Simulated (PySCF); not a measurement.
# C4H6AlCl: the cost of one run

Computed with PySCF 2.14.0, with density-fitted response routines of our own, on a single molecule in the gas phase. Atoms are numbered from 0 throughout.

## 1. Starting geometry

12 atoms, charge 0, multiplicity 1; geometry from: GFN2-xTB. The atoms were then displaced at random by about 0.01 Å, so the start is not that level's minimum.

Bonds of the start (Å): C0–C1 1.48, C1–C2 1.23, C2–Al3 1.89, Al3–C4 2.02, Al3–Cl5 2.04, C0–H6 1.09, C0–H7 1.06, C0–H8 1.11, C4–H9 1.07, C4–H10 1.11, C4–H11 1.10.

## 2. Optimising the geometry at PBE0-D3(BJ)/def2-SVP

What the job is given:

```
{"job": {"xc": "PBE0", "basis": "def2-SVP", "d3": "d3bj", "grid": 1, "shake": 0.01, "kind": "geom"}, "charge": 0, "multiplicity": 1}
C      3.085010    -0.317080     0.185610
C      1.658720     0.059720     0.268320
C      0.468020     0.353100     0.337130
Al    -1.345460     0.867040     0.434000
C     -2.862810    -0.471660     0.458750
Cl    -1.782320     2.863450     0.486300
H      3.354680    -0.441260    -0.861410
H      3.267820    -1.208590     0.726100
H      3.679040     0.508360     0.621760
H     -2.953440    -0.994170    -0.474920
H     -3.842270    -0.010230     0.685150
H     -2.687290    -1.236950     1.230580
```

Command:

```console
OMP_NUM_THREADS=1 python probes_run.py task.json out
```

The driver reads the jobs from task.json and runs them one after another.

**Question.** How long does this first job take on 1 thread of Arm Neoverse V2, shared host, and how much memory does it need?

About 26 s, with a peak of 0.5 GiB.
